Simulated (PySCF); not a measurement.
# C₄H₁₁AlSSi: NMR shifts, electronic excitations and K edges in gas and solvents, part 2 of 2

PySCF 2.14.0. Atoms count from 0. The steps go on from the part before.

**5. Ultraviolet spectrum: B3LYP/def2-SVPD**

The job: settings as JSON, then the geometry in Å.

```
{"job": {"kind": "uv", "xc": "B3LYP", "basis": "def2-SVPD", "dynamic": true, "nstates": 6, "ntriplets": 0}, "charge": 0, "multiplicity": 1}
Si     2.605487    -0.076825    -0.545544
S      1.818770    -1.368347     0.935398
C      0.103248    -0.698805     0.833071
C     -0.724755    -1.233475    -0.347473
C     -1.850837    -0.246169    -0.693166
C     -1.293599     1.173200    -0.930483
Al     0.025931     1.277666     0.533300
H      4.060020     0.193543    -0.371292
H      1.866288     1.253345    -0.360218
H      2.327999    -0.448064    -1.964416
H     -0.352358    -0.995785     1.793061
H     -1.126298    -2.242691    -0.152755
H     -0.070415    -1.333768    -1.232359
H     -2.420465    -0.622710    -1.560906
H     -2.571344    -0.224312     0.146072
H     -2.088709     1.935067    -0.945082
H     -0.800745     1.223195    -1.919178
H      0.492426     2.445646     1.506863
```

Method: TDDFT B3LYP/def2-SVPD, vertical, gas phase, core orbitals frozen in the response.

Log:

```text
coarse grid: 16040 points
cycle   1  E = -1088.6133864068  dE =  4.329e-01  |g| = 5.140e-01  |ddm| = 5.912e+00
cycle   2  E = -1088.5294183115  dE =  8.397e-02  |g| = 7.389e-01  |ddm| = 2.042e+00
cycle   3  E = -1088.6899490855  dE = -1.605e-01  |g| = 8.109e-02  |ddm| = 1.208e+00
cycle   4  E = -1088.6915143322  dE = -1.565e-03  |g| = 4.218e-02  |ddm| = 2.535e-01
cycle   5  E = -1088.6920049879  dE = -4.907e-04  |g| = 9.715e-03  |ddm| = 8.397e-02
cycle   6  E = -1088.6920303871  dE = -2.540e-05  |g| = 2.073e-03  |ddm| = 1.920e-02
cycle   7  E = -1088.6920315827  dE = -1.196e-06  |g| = 6.440e-04  |ddm| = 5.336e-03
final grid: 139488 points
cycle   8  E = -1088.8313706728  dE = -3.830e-05  |g| = 4.381e-03  |ddm| = 1.345e-01
cycle   9  E = -1088.8313647905  dE =  5.882e-06  |g| = 6.345e-03  |ddm| = 1.639e-02
cycle  10  E = -1088.8313759043  dE = -1.111e-05  |g| = 6.495e-04  |ddm| = 9.520e-03
cycle  11  E = -1088.8313760279  dE = -1.235e-07  |g| = 2.119e-04  |ddm| = 1.941e-03
cycle  12  E = -1088.8313760395  dE = -1.160e-08  |g| = 6.279e-05  |ddm| = 4.125e-04
cycle  13  E = -1088.8313760405  dE = -1.059e-09  |g| = 1.590e-05  |ddm| = 1.495e-04
cycle  14  E = -1088.8313760406  dE = -7.867e-11  |g| = 4.509e-06  |ddm| = 4.108e-05
converged SCF energy = -1088.8313760406

Static polarisability (au): isotropic 121.274, principal 108.752 117.502 137.567

Singlet excitations
state   eV       nm        f      main configurations
  1   4.0441    306.6   0.00237   H->L 0.99
  2   4.7701    259.9   0.00253   H->L+1 0.96
  3   5.1322    241.6   0.00254   H-1->L 0.95
  4   5.3889    230.1   0.00569   H-2->L 0.86, H->L+2 0.09
  5   5.4682    226.7   0.00936   H->L+2 0.74, H-2->L 0.12, H->L+4 0.08
  6   5.6728    218.6   0.00253   H->L+3 0.89
```

Wall time 2.2 min (1 thread, shared host).

The orbitals next to the gap, with their largest atomic shares:

```
orbital     eV                        atoms
 HOMO−3  -8.88   C4 18 %, C3 17 %, H14 11 %
 HOMO−2  -7.60   S1 26 %, C2 18 %, Al6 13 %
 HOMO−1  -7.35   C5 28 %, S1 21 %, Al6 14 %
   HOMO  -6.26    S1 40 %, C2 20 %, C5 10 %
   LUMO  -1.25  Al6 26 %, Si0 21 %, H8 11 %
 LUMO+1  -0.52   S1 28 %, Si0 26 %, H8 12 %
 LUMO+2   0.05   Al6 22 %, Si0 14 %, H7 9 %
```

With each of the 6 states as a Gaussian band of 0.4 eV half-width at 1/e, the curve within the window shown has maxima at 304 nm (ε 100), 229 nm (ε 740) L/(mol cm). Beyond the last state computed it falls off for lack of states. The curve at chosen wavelengths:

(nm, ε (L/mol/cm)): (208, 164), (214, 363), (220, 586), (226, 725), (232, 720), (238, 604), (244, 455), (251, 310), (257, 225), (263, 169), (269, 130), (275, 105), (281, 93), (287, 90), (293, 94), (299, 99), (305, 100), (311, 97), (317, 88), (324, 73), (330, 59), (336, 45), (342, 33), (348, 23), (354, 16), (360, 10)

Ground-state properties from the same run:

```
           property  computed
  dipole moment (D)      1.09
polarisability (Å³)     17.97
 HOMO–LUMO gap (eV)      5.01
      −ε(HOMO) (eV)      6.26
C6 with itself (au)      5157
```

**6. TDDFT and polarisability: B3LYP/def2-SVPD in acetonitrile**

The job, as its differences from that of step 5:

```diff
@@ -1,2 +1,2 @@
-{"job": {"kind": "uv", "xc": "B3LYP", "basis": "def2-SVPD", "dynamic": true, "nstates": 6, "ntriplets": 0}, "charge": 0, "multiplicity": 1}
+{"job": {"kind": "uv", "xc": "B3LYP", "basis": "def2-SVPD", "solvent": "acetonitrile", "nstates": 6, "ntriplets": 0}, "charge": 0, "multiplicity": 1}
 Si     2.605487    -0.076825    -0.545544
```

With the program's defaults for keys left out, this is: TDDFT B3LYP/def2-SVPD, vertical, IEF-PCM acetonitrile (non-equilibrium linear response), core orbitals frozen in the response.

Log:

```text
coarse grid: 16040 points
cycle   1  E = -1088.6233285239  dE =  4.239e-01  |g| = 5.040e-01  |ddm| = 5.910e+00
cycle   2  E = -1088.5586202753  dE =  6.471e-02  |g| = 6.909e-01  |ddm| = 1.956e+00
cycle   3  E = -1088.6966447963  dE = -1.380e-01  |g| = 6.954e-02  |ddm| = 1.118e+00
cycle   4  E = -1088.6977224288  dE = -1.078e-03  |g| = 3.430e-02  |ddm| = 2.157e-01
cycle   5  E = -1088.6980438047  dE = -3.214e-04  |g| = 8.171e-03  |ddm| = 6.991e-02
cycle   6  E = -1088.6980599047  dE = -1.610e-05  |g| = 2.382e-03  |ddm| = 1.638e-02
cycle   7  E = -1088.6980615492  dE = -1.644e-06  |g| = 4.586e-04  |ddm| = 5.624e-03
final grid: 139488 points
cycle   8  E = -1088.8373720478  dE = -3.831e-05  |g| = 4.383e-03  |ddm| = 1.330e-01
cycle   9  E = -1088.8373663994  dE =  5.648e-06  |g| = 6.302e-03  |ddm| = 1.603e-02
cycle  10  E = -1088.8373773251  dE = -1.093e-05  |g| = 4.686e-04  |ddm| = 9.371e-03
cycle  11  E = -1088.8373773796  dE = -5.449e-08  |g| = 1.996e-04  |ddm| = 1.438e-03
cycle  12  E = -1088.8373773897  dE = -1.008e-08  |g| = 5.229e-05  |ddm| = 3.492e-04
cycle  13  E = -1088.8373773904  dE = -7.169e-10  |g| = 1.328e-05  |ddm| = 1.358e-04
converged SCF energy = -1088.8373773904

Static polarisability (au): isotropic 174.561, principal 162.190 171.983 189.510

Singlet excitations
state   eV       nm        f      main configurations
  1   4.2255    293.4   0.00322   H->L 0.99
  2   4.8870    253.7   0.00351   H->L+1 0.96
  3   5.2942    234.2   0.00433   H-1->L 0.93
  4   5.5681    222.7   0.00536   H-2->L 0.69, H->L+2 0.20
  5   5.6294    220.2   0.02340   H->L+2 0.60, H-2->L 0.29
  6   5.7350    216.2   0.00307   H->L+3 0.92
```

Run time: 1.8 min. Hardware: 1 thread, shared host.

Key values: HOMO -6.16 eV, LUMO -0.95 eV; lowest singlet 4.23 eV.

**7. Ultraviolet spectrum: B3LYP/def2-SVPD in water**

The job, as its differences from that of step 6:

```diff
@@ -1,2 +1,2 @@
-{"job": {"kind": "uv", "xc": "B3LYP", "basis": "def2-SVPD", "solvent": "acetonitrile", "nstates": 6, "ntriplets": 0}, "charge": 0, "multiplicity": 1}
+{"job": {"kind": "uv", "xc": "B3LYP", "basis": "def2-SVPD", "solvent": "water", "nstates": 6, "ntriplets": 0}, "charge": 0, "multiplicity": 1}
 Si     2.605487    -0.076825    -0.545544
```

Method: TDDFT B3LYP/def2-SVPD, vertical, IEF-PCM water (non-equilibrium linear response), core orbitals frozen in the response.

Log:

```text
coarse grid: 16040 points
cycle   1  E = -1088.6235716910  dE =  4.237e-01  |g| = 5.038e-01  |ddm| = 5.910e+00
cycle   2  E = -1088.5592342415  dE =  6.434e-02  |g| = 6.899e-01  |ddm| = 1.955e+00
cycle   3  E = -1088.6968372967  dE = -1.376e-01  |g| = 6.926e-02  |ddm| = 1.117e+00
cycle   4  E = -1088.6979064205  dE = -1.069e-03  |g| = 3.413e-02  |ddm| = 2.149e-01
cycle   5  E = -1088.6982243994  dE = -3.180e-04  |g| = 8.153e-03  |ddm| = 6.960e-02
cycle   6  E = -1088.6982404300  dE = -1.603e-05  |g| = 2.376e-03  |ddm| = 1.635e-02
cycle   7  E = -1088.6982420667  dE = -1.637e-06  |g| = 4.552e-04  |ddm| = 5.604e-03
final grid: 139488 points
cycle   8  E = -1088.8375515607  dE = -3.831e-05  |g| = 4.383e-03  |ddm| = 1.330e-01
cycle   9  E = -1088.8375459285  dE =  5.632e-06  |g| = 6.298e-03  |ddm| = 1.603e-02
cycle  10  E = -1088.8375568406  dE = -1.091e-05  |g| = 4.650e-04  |ddm| = 9.368e-03
cycle  11  E = -1088.8375568940  dE = -5.344e-08  |g| = 1.995e-04  |ddm| = 1.427e-03
cycle  12  E = -1088.8375569041  dE = -1.007e-08  |g| = 5.206e-05  |ddm| = 3.485e-04
cycle  13  E = -1088.8375569048  dE = -7.080e-10  |g| = 1.322e-05  |ddm| = 1.357e-04
converged SCF energy = -1088.8375569048

Static polarisability (au): isotropic 176.453, principal 164.324 173.941 191.095

Singlet excitations
state   eV       nm        f      main configurations
  1   4.2314    293.0   0.00320   H->L 0.99
  2   4.8905    253.5   0.00350   H->L+1 0.96
  3   5.2995    234.0   0.00433   H-1->L 0.93
  4   5.5738    222.4   0.00521   H-2->L 0.68, H->L+2 0.21
  5   5.6349    220.0   0.02367   H->L+2 0.59, H-2->L 0.29
  6   5.7370    216.1   0.00302   H->L+3 0.92
```

Run time: 1.7 min. Hardware: 1 thread, shared host.

This run: HOMO -6.16 eV, LUMO -0.95 eV; lowest singlet 4.23 eV.

**8. Core excitations: BHandHLYP/def2-SVPD+aug-pcX-1+pcseg-1**

The job, as its differences from that of step 7:

```diff
@@ -1,2 +1,2 @@
-{"job": {"kind": "uv", "xc": "B3LYP", "basis": "def2-SVPD", "solvent": "water", "nstates": 6, "ntriplets": 0}, "charge": 0, "multiplicity": 1}
+{"job": {"kind": "xas", "xc": "BHandHLYP", "basis": {"default": "aug-pcX-1", "H": "pcseg-1", "Si": "def2-SVPD", "S": "def2-SVPD", "Al": "def2-SVPD"}}, "charge": 0, "multiplicity": 1}
 Si     2.605487    -0.076825    -0.545544
```

With the program's defaults for keys left out, this is: core-valence-separated TDA BHandHLYP/aug-pcX-1 H:pcseg-1 Si:def2-SVPD S:def2-SVPD Al:def2-SVPD, K edges, non-relativistic, gas phase.

Log:

```text
coarse grid: 16040 points
cycle   1  E = -1088.5959950875  dE =  6.300e-01  |g| = 3.930e-01  |ddm| = 5.074e+00
cycle   2  E = -1088.6201565974  dE = -2.416e-02  |g| = 3.044e-01  |ddm| = 1.350e+00
cycle   3  E = -1088.6467007043  dE = -2.654e-02  |g| = 5.621e-02  |ddm| = 6.421e-01
cycle   4  E = -1088.6474984088  dE = -7.977e-04  |g| = 2.292e-02  |ddm| = 1.404e-01
cycle   5  E = -1088.6476488625  dE = -1.505e-04  |g| = 5.403e-03  |ddm| = 5.451e-02
cycle   6  E = -1088.6476565419  dE = -7.679e-06  |g| = 9.954e-04  |ddm| = 9.824e-03
final grid: 139488 points
cycle   7  E = -1088.7453322073  dE = -5.295e-05  |g| = 3.041e-03  |ddm| = 6.920e-02
cycle   8  E = -1088.7453322933  dE = -8.597e-08  |g| = 2.812e-03  |ddm| = 1.092e-02
cycle   9  E = -1088.7453343130  dE = -2.020e-06  |g| = 2.713e-04  |ddm| = 4.667e-03
cycle  10  E = -1088.7453343312  dE = -1.815e-08  |g| = 1.279e-04  |ddm| = 9.218e-04
cycle  11  E = -1088.7453343357  dE = -4.561e-09  |g| = 2.546e-05  |ddm| = 3.038e-04
cycle  12  E = -1088.7453343359  dE = -2.215e-10  |g| = 8.628e-06  |ddm| = 6.724e-05
converged SCF energy = -1088.7453343359

C K edge
   eV          f      from atoms
  283.965   0.04386   C2
  284.112   0.00107   C5
  284.502   0.00928   C5
  285.141   0.00669   C4
  285.210   0.01600   C5
  285.347   0.00504   C3
  285.349   0.02388   C5
  285.546   0.01093   C2
  285.594   0.00920   C3
  285.614   0.01479   C5
  285.754   0.01644   C2
  285.813   0.01098   C4
  285.990   0.02293   C4
  286.052   0.02695   C3
  286.171   0.00136   C5
  286.248   0.00047   C5
  286.288   0.00501   C4
  286.338   0.00462   C3
  286.368   0.01457   C2
  286.442   0.00064   C5
```

Wall time 78 s (1 thread, shared host).

**9. Side by side: NMR shifts**

Shifts (ppm) of some atoms, chosen among heavy atoms and hydrogens apart, with basis size and wall time:

```
                          run    C3    C2   H17   H10    Si0    S1    Al6  functions  time
PBE0/pcSseg-1 in acetonitrile  42.0  30.0  4.89  1.72  -15.3  -174  161.1        195  95 s
       PBE0/pcSseg-1 in water  42.0  30.0  4.88  1.73  -15.3  -174  160.6        195  84 s
```

The continuum's effect on the ground state:

```
     solvent      ε  polarisation energy (Eh)  μ (D)
acetonitrile  35.69                   -0.0072   1.83
       water  78.36                   -0.0074   1.85
```

**10. Comparing the runs: electronic excitations**

Excitations and ground-state properties, with basis size and wall time:

```
                            run  lowest singlet (eV)  brightest (eV)      f  gap (eV)  α (Å³)  μ (D)  functions     time
                B3LYP/def2-SVPD                 4.04            5.47  0.009      5.01   17.97   1.09        243  2.2 min
B3LYP/def2-SVPD in acetonitrile                 4.23            5.63  0.023      5.21   25.87   1.65        243  1.8 min
       B3LYP/def2-SVPD in water                 4.23            5.63  0.024      5.21   26.15   1.67        243  1.7 min
```

The continuum's effect on the ground state:

```
     solvent      ε  polarisation energy (Eh)  μ (D)
acetonitrile  35.69                   -0.0072   1.65
       water  78.36                   -0.0075   1.67
```

**11. Results**

What follows sums up all 2 parts.

| quantity | value |
| --- | --- |
| point group | C1 |
| rotational constants (main isotopes) | 2.30, 1.09, 0.95 GHz |
| 13C shifts against TMS (PBE0/pcSseg-1, acetonitrile) | 42.0, 30.0, 29.4, 9.2 ppm |
| 1H shifts against TMS (PBE0/pcSseg-1, acetonitrile, means over atoms taken as alike) | 4.89, 4.74, 2.44, 2.15, 1.72, 1.38, 1.06, 0.30, 0.25 ppm |
| 29Si shifts against TMS (PBE0/pcSseg-1, acetonitrile) | -15.3 ppm |
| 33S shifts against CS2 (PBE0/pcSseg-1, acetonitrile) | -174 ppm |
| 27Al shifts against AlH4- (PBE0/pcSseg-1, acetonitrile) | 161.1 ppm |
| lowest singlet (B3LYP/def2-SVPD) | 4.04 eV (307 nm), f = 0.002 |
| brightest single state of those computed | state 5, 5.47 eV, f = 0.009 |
| C K edge | first line 283.96 eV, strongest 283.96 eV (f = 0.044) |
| range of the shift of Al6 | 160.6 to 161.1 ppm |
| range of the lowest singlet | 4.04 to 4.23 eV |

What this shows: Relaxing lowered the energy by 0.233 eV in 12 steps; the close pair that moved most is Al6–H17, from 1.539 to 1.590 Å. No frequency check was run at this level, so the end point may be a saddle. At PBE0/pcSseg-1: The widest tensor belongs to S1: span 355 ppm, with a paramagnetic part of -388 ppm. The first singlet state (HOMO→LUMO 0.99) lies at 4.04 eV and is weak; of the 6 states computed, the strongest absorption comes from state 5 at 5.47 eV. At the C edge the strongest single line lifts a 1s electron of C2 into several orbitals, led by LUMO (weight 0.44), and it is the first line. Absolute edge energies from this method are off by several eV; spacings are better. Across the 2 runs the shift of Al6 moves most, between 160.6 (PBE0/pcSseg-1 in water) and 161.1 ppm (PBE0/pcSseg-1 in acetonitrile). The continuum holds electrostatics alone: no hydrogen bonds to the solvent, and the gas-phase geometry is kept. The lowest singlet runs from 4.04 eV (B3LYP/def2-SVPD) to 4.23 eV (B3LYP/def2-SVPD in water), while the orbital gap spans 5.01 to 5.21 eV. The lowest state need not be the same one in every run.
